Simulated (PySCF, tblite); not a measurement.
**C₂H₈F₂GeSi: geometry, infrared bands and NMR shifts**

Wanted: the infrared bands and NMR shifts of C₂H₈F₂GeSi (`FC[C@H]([GeH3])[SiH2]F`), by calculation.

Programs: tblite 0.8.0 and PySCF 2.14.0, with density-fitted response routines of our own. Each step states its level of theory. These are calculated values for one molecule in the gas phase, unless marked as measured. Atoms are numbered from 0 throughout.

### 1 The starting structure

14 atoms, charge 0, multiplicity 1; geometry from: force field or distance geometry start.

Bonds of the start (Å): F0–C1 1.37, C1–C2 1.54, C2–Ge3 1.97, C2–Si4 1.86, Si4–F5 1.68, C1–H6 1.11, C1–H7 1.10, C2–H8 1.11, Ge3–H9 1.55, Ge3–H10 1.55, Ge3–H11 1.54, Si4–H12 1.47, Si4–H13 1.48.

### 2 Relaxing the molecule with GFN2-xTB

The job: settings as JSON, then the geometry in Å.

```
{"job": {"kind": "relax", "xc": "GFN2-xTB", "basis": "xTB"}, "charge": 0, "multiplicity": 1}
F     -2.387600    -0.094500     0.847100
C     -1.378100    -0.739400     0.173300
C     -0.024700    -0.088200     0.509500
Ge    -0.010100     1.770100    -0.129700
Si     1.375000    -1.016700    -0.298300
F      1.411400    -2.599600     0.268800
H     -1.363600    -1.802000     0.507900
H     -1.565200    -0.705500    -0.905600
H      0.131700    -0.094100     1.605900
H      1.355600     2.402800     0.224700
H     -1.144300     2.558900     0.572700
H     -0.228400     1.784000    -1.654300
H      2.642800    -0.347200     0.021600
H      1.184900    -1.028900    -1.765800
```

Command:

```
OMP_NUM_THREADS=1 python probes_run.py task.json out
```

The driver reads the jobs from task.json and runs them one after another.

**Question.** This job is followed by: GFN2-xTB harmonic vibrations, gas phase; GIAO PBE0/pcSseg-1 NMR shielding, non-relativistic, gas phase. Predict these results of the whole session: strongest single infrared mode (GFN2-xTB); zero-point energy (GFN2-xTB); ¹³C shifts against TMS (PBE0/pcSseg-1); ¹H shifts against TMS (PBE0/pcSseg-1, means over atoms taken as alike); ¹⁹F shifts against CFCl3 (PBE0/pcSseg-1); ⁷³Ge shifts against GeMe4 (PBE0/pcSseg-1); ²⁹Si shifts against TMS (PBE0/pcSseg-1).

**Answer**, as computed:

```
                                                              quantity                                   value
                             strongest single infrared mode (GFN2-xTB)                   2063 cm⁻¹, 440 km/mol
                                          zero-point energy (GFN2-xTB)                           55.2 kcal/mol
                                ¹³C shifts against TMS (PBE0/pcSseg-1)                          85.9, 19.5 ppm
¹H shifts against TMS (PBE0/pcSseg-1, means over atoms taken as alike)  5.34, 5.19, 5.11, 4.79, 3.54, 2.05 ppm
                              ¹⁹F shifts against CFCl3 (PBE0/pcSseg-1)                      -217.3, -217.8 ppm
                             ⁷³Ge shifts against GeMe4 (PBE0/pcSseg-1)                                -261 ppm
                               ²⁹Si shifts against TMS (PBE0/pcSseg-1)                                 5.4 ppm
```

Relaxing lowered the energy by 0.274 eV in 95 steps; the close pair that moved most is Si4–F5, from 1.682 to 1.615 Å. All 36 modes are real, so the xTB geometry is a minimum. The strongest single mode, at 2063 cm⁻¹, moves mainly H11 and H9. GFN2-xTB is a fitted tight-binding method: band positions and strengths are rough. Its intensities can rank the bands wrongly. C1 (sp3 CH2 bonded to F) lies farthest downfield among carbon, at 85.9 ppm; deshielded by the electronegative neighbour. At PBE0/pcSseg-1: The widest tensor belongs to Ge3: span 168 ppm, with a paramagnetic part of -1164 ppm. Spin-orbit coupling is left out, which matters for shieldings and couplings at and beside the heavy atoms.

Wall times with 14 atoms in the input: PBE0/pcSseg-1 NMR shielding in PySCF, 45 s, on one thread of Arm Neoverse N1. The hosts were shared with other jobs, which can slow a run.
